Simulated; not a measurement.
# MgAlF5 (element-swapped structure): how the settings move a single-point run

How sensitive is a single-point run of MgAlF5 (element-swapped structure) to its settings? A reference run comes first, then four runs with altered input.

Program: an electronic-structure code. Level of theory: reference: DFT r2SCAN, plane waves, PAW, scalar-relativistic, no spin polarisation. These are calculated values, not measurements.

**1. Starting point**

It takes space group P1 (No. 1, triclinic). The conventional cell has a = 3.551 Å, b = 4.955 Å, c = 4.958 Å, α = 90.37°, β = 109.86°, γ = 110.51°. Mg (site symmetry 1) is surrounded by 6 F at 1.77 to 2.30 Å. Al (site symmetry 1) is surrounded by 6 F at 1.68 to 1.85 Å. F (site symmetry 1) has 1 Al at 1.74 Å and 1 Mg at 1.86 Å as nearest neighbours. F (site symmetry 1) is surrounded by 1 Al at 1.68 Å and 1 Mg at 1.77 Å. F (site symmetry 1) is surrounded by 2 Al at 1.71 to 1.85 Å. F (site symmetry 1) is surrounded by 1 Al at 1.81 Å and 2 Mg at 2.11 Å. 

Coordinates:

```
Mg Al F
1.0
    -0.01276   -0.03787    3.55044
     3.50255   -3.05713    1.79486
     3.52965    3.07415   -1.82103
Mg Al F
1 1 5
Direct
  0.03322 0.99006 0.02676
  0.98018 0.49871 0.49903
  0.97593 0.75750 0.73403
  0.99088 0.26583 0.25342
  0.52012 0.48545 0.52665
  0.72735 0.79036 0.20111
  0.28074 0.23265 0.81584
```

**2. Reference**

The input, input.yaml:

```yaml
crystal:
  lattice:
    - [-0.01275916, -0.03787243, 3.55044498]
    - [3.50254584, -3.05712562, 1.79486126]
    - [3.5296501, 3.07415367, -1.82103417]
  atoms:
    - { symbol: Mg, position: [0.033219, 0.990065, 0.026763] }
    - { symbol: Al, position: [0.980183, 0.498714, 0.49903] }
    - { symbol: F, position: [0.97593, 0.757502, 0.734026] }
    - { symbol: F, position: [0.990884, 0.265834, 0.253419] }
    - { symbol: F, position: [0.520125, 0.485453, 0.526652] }
    - { symbol: F, position: [0.727352, 0.790363, 0.201107] }
    - { symbol: F, position: [0.28074, 0.232649, 0.815839] }
kpoints:
  mp_grid: { grid: [6, 4, 4], shift: [0.0, 0.0, 0.5] }
magnetization:
  spin_polarized: false
scf:
  occupations: { method: fermi_dirac }
hamiltonian:
  pseudopotentials: { kind: paw }
  xc: r2scan
basis:
  ecutwfc: 500
output:
  forces: true
  stress: true
  eigenvalues: true
```

Command:

```console
$ dft run input.yaml --threads 1 --pin off --max-ram 2560MiB --backend cpu --events-out ev --progress --plain --runs-dir out
```

The log of the run (excerpt; [...] marks lines left out):

```text
Warning: RAYON_NUM_THREADS=1 ignored (pool sized by the plan → 1); use --threads N
[...]
Pseudopotentials: kind: paw
Pseudopotential: Mg, paw, valence charge 10, recommended cutoff 500 eV (meta_gga), Mg.paw
Pseudopotential: Al, paw, valence charge 3, recommended cutoff 500 eV (meta_gga), Al.paw
Pseudopotential: F, paw, valence charge 7, recommended cutoff 500 eV (meta_gga), F.paw
Functional definition: r2SCAN
[...]
Crystal: 7 atoms, lattice volume = 76.058 Å³
Basis set: ecut = 500 eV, 1917 PW (Γ), exchange–correlation on 108×160×160 points (64 copies of the dense FFT grid, shifted against one another)
Bands: 31, of which v1, the nominal top of the filled ones, is band 24 counted from 1 (23 counted from 0)
Symmetry: 1 space group operations
Space group: P1 (ITA 1), of the structure as read, at distance tolerance 4.2e-5 Å
k-points: 48 of 96 (time reversal used)
[...]
SCF iter   1: F=—  HF=-6527.123620 eV  |F-HF|=—  |Δ(HF+E_count)|=         —  Δρ=8.69e-3  dr2=4.26e-2  dr2_τ=2.48e-1  ethr=1.77e-3  ⟨swp⟩=6.5  Hψ=7206  notcnv=0  defer=14
[...]
SCF iter   6: F=-6527.296987 eV  HF=-6527.296987 eV  |F-HF|=5.68e-8  |Δ(HF+E_count)|=   1.11e-6  Δρ=1.85e-5  dr2=9.81e-8  dr2_τ=2.66e-8  ethr=2.08e-10  ⟨swp⟩=7.2  Hψ=7396  notcnv=0
[...]
SCF converged after 6 iterations
Free energy (F): -6527.296987 eV
[...]
E sigma→0 (E₀):  -6527.296987 eV
Fermi energy:    5.558683 eV
[...]
--- Forces (eV/Å), atoms counted from 1 ---
  atom   1  Mg    -1.25693602    -0.59280348     0.06117809
  atom   2  Al     1.28074340     0.71093207     1.32338107
  atom   3  F      0.82606492    -0.40621135     0.14821152
  atom   4  F     -0.13912556     0.32586338    -0.05134121
  atom   5  F     -0.28855030    -0.70063247    -1.28363744
  atom   6  F      0.18733267    -0.35682552    -0.42753470
  atom   7  F     -0.60956069     1.01959348     0.22967749
[...]
--- Stress (GPa, compression-positive) ---
       17.901517      -1.628481       0.332817
       -1.628483       3.954587       2.207283
        0.332817       2.207278       1.084258
  P = ⅓ Tr σ = 7.6468 GPa (76.468 kbar)
--- Band table (eV; the first three rows and the last of 48) ---
[...]
```

Wall time 11 s (1 thread of Intel Xeon 6975P-C (Granite Rapids), shared host); peak memory 0.59 GiB.

**3. Variant: occupations.method tetrahedron**

input.yaml, as its differences from that of step 2:

```diff
@@ -18,3 +18,3 @@
 scf:
-  occupations: { method: fermi_dirac }
+  occupations: { method: tetrahedron }
 hamiltonian:
```

Command:

```console
$ dft run input.yaml --threads 1 --pin off --max-ram 2560MiB --backend cpu --events-out ev --progress --plain --runs-dir out
```

The log of the run (excerpt; [...] marks lines left out):

```text
Warning: output.forces, output.stress, relax.cell or npt_langevin: where a Kohn–Sham band that disperses or a degenerate level is filled in part under the method tetrahedron, the forces or the stress that this run publishes need not agree with its energy (scf.occupations.method in the [...]
Warning: RAYON_NUM_THREADS=1 ignored (pool sized by the plan → 1); use --threads N
band count auto-derived: 32 (N_el = 48.0; filled up to band 24; 31 by the electrons, moments and atoms)
[...]
[... 5 set-up lines as earlier in the session ...]
[...]
Crystal: 7 atoms, lattice volume = 76.058 Å³
Basis set: ecut = 500 eV, 1917 PW (Γ), exchange–correlation on 108×160×160 points (64 copies of the dense FFT grid, shifted against one another)
[...]
SCF converged after 6 iterations
Stability not checked: this state was not tested for a lower state beside it, because cold or Methfessel-Paxton smearing, or corrected tetrahedra, fill the levels in a way that the test cannot read (fill_not_monotonic; see scf.lower_state_search)
Free energy (F): -6527.296987 eV
[...]
E sigma→0 (E₀):  -6527.296987 eV
Fermi energy:    1.420538 eV
[...]
--- Forces (eV/Å), atoms counted from 1 ---
  atom   1  Mg    -1.25693724    -0.59280255     0.06117870
  atom   2  Al     1.28074377     0.71093126     1.32338239
  atom   3  F      0.82606155    -0.40621297     0.14821159
  atom   4  F     -0.13912184     0.32586286    -0.05134139
  atom   5  F     -0.28855084    -0.70063324    -1.28363786
  atom   6  F      0.18733232    -0.35682206    -0.42753573
  atom   7  F     -0.60956226     1.01958796     0.22967781
[...]
--- Stress (GPa, compression-positive) ---
       17.901520      -1.628482       0.332817
       -1.628485       3.954569       2.207283
        0.332818       2.207278       1.084266
  P = ⅓ Tr σ = 7.6468 GPa (76.468 kbar)
--- Band table (eV; the first three rows and the last of 48) ---
[...]
```

It took 11 s on 1 thread of Intel Xeon 6975P-C (Granite Rapids), shared host; peak memory 0.58 GiB.

The changed input (smearing) leaves the energy the same to the digits printed.

**4. Variant: mp_grid.grid [4, 3, 3], occupations.method cold, occupations.width 0.15, lower_state_search off**

input.yaml, as its differences from that of step 2:

```diff
@@ -14,3 +14,3 @@
 kpoints:
-  mp_grid: { grid: [6, 4, 4], shift: [0.0, 0.0, 0.5] }
+  mp_grid: { grid: [4, 3, 3], shift: [0.0, 0.0, 0.5] }
 magnetization:
@@ -18,3 +18,4 @@
 scf:
-  occupations: { method: fermi_dirac }
+  occupations: { method: cold, width: 0.15 }
+  lower_state_search: "off"
 hamiltonian:
@@ -28 +29,5 @@
   eigenvalues: true
+  write_density: true
+  write_potential: true
+  elf: true
+  volumetric_format: npy
```

Command:

```console
$ dft run input.yaml --threads 1 --pin off --max-ram 2560MiB --backend cpu --events-out ev --progress --plain --runs-dir out
```

The log of the run (excerpt; [...] marks lines left out):

```text
Warning: RAYON_NUM_THREADS=1 ignored (pool sized by the plan → 1); use --threads N
[...]
[... 5 set-up lines as earlier in the session ...]
[...]
Crystal: 7 atoms, lattice volume = 76.058 Å³
Basis set: ecut = 500 eV, 1917 PW (Γ), exchange–correlation on 108×160×160 points (64 copies of the dense FFT grid, shifted against one another)
Bands: 31, of which v1, the nominal top of the filled ones, is band 24 counted from 1 (23 counted from 0)
[... 2 set-up lines as earlier in the session ...]
k-points: 19 of 36 (time reversal used)
[...]
Free energy (F): -6527.296924 eV
[...]
E sigma→0 (E₀):  -6527.296924 eV
Fermi energy:    5.617959 eV
Step filling:    the computed levels leave a gap of 8.2321 eV = 54.9 smearing widths at the electron count; against every level under it full and every level over it empty, smearing changes F+E_penalty+E_count by +0.00e0 meV and its σ→0 estimate by +0.00e0 meV
[...]
--- Forces (eV/Å), atoms counted from 1 ---
  atom   1  Mg    -1.25690071    -0.59278527     0.06118447
  atom   2  Al     1.28073856     0.71092810     1.32341980
  atom   3  F      0.82613862    -0.40619600     0.14820350
  atom   4  F     -0.13909739     0.32585185    -0.05133348
  atom   5  F     -0.28860520    -0.70063407    -1.28365402
  atom   6  F      0.18730806    -0.35686162    -0.42751476
  atom   7  F     -0.60955297     1.01968352     0.22966424
[...]
--- Stress (GPa, compression-positive) ---
       17.902133      -1.629115       0.333064
       -1.629114       3.954285       2.207770
        0.333066       2.207765       1.083787
  P = ⅓ Tr σ = 7.6467 GPa (76.467 kbar)
--- Band table (eV; the first three rows and the last of 19) ---
[...]
```

It took 7.4 s on 1 thread of Intel Xeon 6975P-C (Granite Rapids), shared host; peak memory 0.54 GiB.

Changing the k-point mesh, smearing and search for lower states moves the energy by 0.0 meV/atom (σ→0 values), and the gap on the mesh goes from 8.07 to 8.23 eV. A gap read on a mesh depends on which points the mesh holds, and a coarse mesh shifts the density too.

**5. Changing settings: starting moments, spin_polarized true, accuracy medium**

The input, input.yaml:

```yaml
crystal:
  lattice:
    - [-0.01275916, -0.03787243, 3.55044498]
    - [3.50254584, -3.05712562, 1.79486126]
    - [3.5296501, 3.07415367, -1.82103417]
  atoms:
    - { symbol: Mg, position: [0.033219, 0.990065, 0.026763], spin: 2.0 }
    - { symbol: Al, position: [0.980183, 0.498714, 0.49903], spin: 2.0 }
    - { symbol: F, position: [0.97593, 0.757502, 0.734026], spin: 1.0 }
    - { symbol: F, position: [0.990884, 0.265834, 0.253419], spin: 2.0 }
    - { symbol: F, position: [0.520125, 0.485453, 0.526652], spin: 1.0 }
    - { symbol: F, position: [0.727352, 0.790363, 0.201107], spin: 1.0 }
    - { symbol: F, position: [0.28074, 0.232649, 0.815839], spin: 1.0 }
kpoints:
  mp_grid: { grid: [6, 4, 4], shift: [0.0, 0.0, 0.5] }
magnetization:
  spin_polarized: true
scf:
  occupations: { method: fermi_dirac }
hamiltonian:
  pseudopotentials: { kind: paw }
  xc: r2scan
basis:
  ecutwfc: 500
output:
  forces: true
  stress: true
  eigenvalues: true
accuracy: medium
```

Command:

```console
$ dft run input.yaml --threads 1 --pin off --max-ram 2560MiB --backend cpu --events-out ev --progress --plain --runs-dir out
```

The log of the run (excerpt; [...] marks lines left out):

```text
Warning: RAYON_NUM_THREADS=1 ignored (pool sized by the plan → 1); use --threads N
[...]
[... 5 set-up lines as earlier in the session ...]
[...]
Crystal: 7 atoms, lattice volume = 76.058 Å³
Basis set: ecut = 500 eV, 1917 PW (Γ), exchange–correlation on 108×160×160 points (64 copies of the dense FFT grid, shifted against one another)
Bands: 36, of which v1, the nominal top of the filled ones, is band 24 counted from 1 (23 counted from 0)
[... 2 set-up lines as earlier in the session ...]
Magnetic group: BNS 1.1 (UNI 1), of the structure as read, at distance tolerance 4.2e-5 Å
k-points: 48 of 96 (time reversal used)
[...]
Starting moments: Σ|m| = 10 μB on 7 of 7 sites
[...]
WARN: the starting moments were not kept: the SCF closed with an absolute magnetisation of 2.8e-6 μB, where they sum to 10 μB in size (7 sites). That is at most 0.1 of that sum. Measured as dr2_m measures the in/out step, that magnetisation stands 2.8e-12 eV from none, at or under the [...]
SCF converged after 17 iterations
Magnetization: 0.0000 μB (24.0000 up, 24.0000 down)
Absolute magnetization: 0.0000 μB (∫|ρ↑−ρ↓|, with the PAW one-centre terms)
Spin contamination: 0.0000 ħ² per cell (⟨S²⟩ above its minimum at these occupations)
[...]
Free energy (F): -6527.296987 eV
[...]
E sigma→0 (E₀):  -6527.296987 eV
Fermi energy:    5.558764 eV
[...]
--- Forces (eV/Å), atoms counted from 1 ---
  atom   1  Mg    -1.25692015    -0.59279413     0.06118158
  atom   2  Al     1.28074523     0.71092605     1.32341669
  atom   3  F      0.82607938    -0.40620286     0.14821263
  atom   4  F     -0.13911675     0.32586200    -0.05134277
  atom   5  F     -0.28854516    -0.70059185    -1.28365681
  atom   6  F      0.18734146    -0.35687348    -0.42751241
  atom   7  F     -0.60955891     1.01966439     0.22967706
[...]
--- Stress (GPa, compression-positive) ---
       17.901957      -1.628441       0.332810
       -1.628440       3.954642       2.207258
        0.332812       2.207252       1.084159
  P = ⅓ Tr σ = 7.6469 GPa (76.469 kbar)
--- Band table (eV; the first three rows and the last of 96) ---
[...]
```

Wall time 53 s (1 thread of Intel Xeon 6975P-C (Granite Rapids), shared host); peak memory 0.68 GiB.

With the changed spin polarisation and accuracy level the energy stays within 0.5 meV/atom: no moment survives, so both runs end on the same non-magnetic state.

(Part 1 of 2 ends here.)
